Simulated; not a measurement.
**Ge4MoW: what a guessed cell relaxes into**

Where does this trial cell of Ge4MoW go when cell and atoms are let free?

Program: an electronic-structure code. Level of theory: DFT PBE, scalar-relativistic, plane waves, PAW. These are calculated values, not measurements.

### 1 The system as given

The structure is orthorhombic, space group Cmmm (No. 65). The conventional cell has a = 5.052 Å, b = 8.814 Å, c = 5.052 Å, α = 90.00°, β = 90.00°, γ = 90.00°. Ge (site symmetry m2m) is surrounded by 5 Ge at 2.92 to 2.94 Å and 3 Mo at 2.92 to 2.94 Å and 2 W at 2.92 Å. Around Ge (site symmetry m2m) lie 5 Ge at 2.92 to 2.94 Å and 2 Mo at 2.92 Å and 3 W at 2.92 to 2.94 Å. Mo (site symmetry mmm) has 10 Ge at 2.92 to 2.94 Å as nearest neighbours. W (site symmetry mmm) has 10 Ge at 2.92 to 2.94 Å as nearest neighbours.

As a file:

```cif
data_structure
_symmetry_space_group_name_H-M 'Cmmm'
_symmetry_Int_Tables_number 65
_cell_length_a 5.0516
_cell_length_b 8.8138
_cell_length_c 5.0516
_cell_angle_alpha 90.000
_cell_angle_beta 90.000
_cell_angle_gamma 90.000
_cell_volume 224.91
loop_
_atom_site_label
_atom_site_type_symbol
_atom_site_symmetry_multiplicity
_atom_site_Wyckoff_symbol
_atom_site_fract_x
_atom_site_fract_y
_atom_site_fract_z
_atom_site_occupancy
Ge1 Ge 4 i 0.00000 0.66670 0.00000 1
Ge2 Ge 4 j 0.50000 0.66670 0.50000 1
Mo1 Mo 2 a 0.00000 0.00000 0.00000 1
W1 W 2 c 0.50000 0.00000 0.50000 1
```

The start is an ordering of an alloy on its end members' structure types: elements ordered on the sites of the Ge2W type, Mo/W on W (Cmmm, No. 65).

### 2 The guess as it stands, on a coarse mesh

The input, input.yaml:

```yaml
crystal:
  lattice:
    - [2.52577801, -4.40688857, 0.0]
    - [2.52577801, 4.40688857, 0.0]
    - [0.0, 0.0, 5.05155602]
  atoms:
    - { symbol: Ge, position: [0.33329999, 0.66670001, 0.0] }
    - { symbol: Ge, position: [0.83329999, 0.16670001, 0.5] }
    - { symbol: Ge, position: [0.66670001, 0.33329999, 0.0] }
    - { symbol: Ge, position: [0.16670001, 0.83329999, 0.5] }
    - { symbol: Mo, position: [0.0, 0.0, 0.0] }
    - { symbol: W, position: [0.5, 0.5, 0.5] }
basis:
  ecutwfc: 420
kpoints:
  mp_grid: { grid: [4, 4, 4] }
hamiltonian:
  xc: pbe
scf:
  occupations: { method: gaussian, width: 0.1 }
  lower_state_search: "off"
output:
  forces: true
  stress: true
  eigenvalues: true
```

The run is started by

```
> dft run input.yaml --threads 1 --pin off --max-ram 2560MiB --backend cpu --events-out ev --progress --plain --runs-dir out
```

The log of the run, shortened:

```text
Warning: RAYON_NUM_THREADS=1 ignored (pool sized by the plan → 1); use --threads N
[...]
Pseudopotentials: kind: paw
Pseudopotential: Ge, paw, valence charge 14, recommended cutoff 420 eV (normal), Ge.paw
Pseudopotential: Mo, paw, valence charge 14, recommended cutoff 420 eV (normal), Mo.paw
Pseudopotential: W, paw, valence charge 14, recommended cutoff 420 eV (normal), W.paw
Functional definition: PBE
[...]
Crystal: 6 atoms, lattice volume = 112.456 Å³
Basis set: ecut = 420 eV, 2183 PW (Γ), exchange–correlation on 72×72×72 points (8 copies of the dense FFT grid, shifted against one another)
Bands: 51, of which v1, the nominal top of the filled ones, is band 42 counted from 1 (41 counted from 0)
Symmetry: 8 space group operations
[...]
SCF converged after 7 iterations
Free energy (F): -32519.352323 eV
[...]
E sigma→0 (E₀):  -32519.345201 eV
Entropy (-TS):   -0.014243 eV (-2.374 meV/atom)
Fermi energy:    13.150327 eV
[...]
--- Forces (eV/Å), atoms counted from 1 ---
  atom   1  Ge     0.00000000    -0.76810390     0.00000000
  atom   2  Ge     0.00000000    -0.78786732     0.00000000
  atom   3  Ge     0.00000000     0.76810390     0.00000000
  atom   4  Ge     0.00000000     0.78786732     0.00000000
  atom   5  Mo     0.00000000     0.00000000     0.00000000
  atom   6  W     -0.00000000     0.00000000     0.00000000
[...]
--- Stress (GPa, compression-positive) ---
      -20.486145       0.000000       0.000000
        0.000000     -22.549195       0.000000
        0.000000       0.000000     -20.018222
  P = ⅓ Tr σ = -21.0179 GPa (-210.179 kbar)
--- Band table (eV; the first three rows and the last of 21) ---
[...]
```

Run time: 9.8 s. Hardware: 1 thread of Intel Xeon at 2.70GHz, shared host; peak memory 0.46 GiB.

Read-out: pressure -21.0 GPa, largest force 0.79 eV/Å, gap on this mesh none (metal). A guess like this is first relaxed loosely on the coarse mesh.

(Continued in part 2 of 4.)
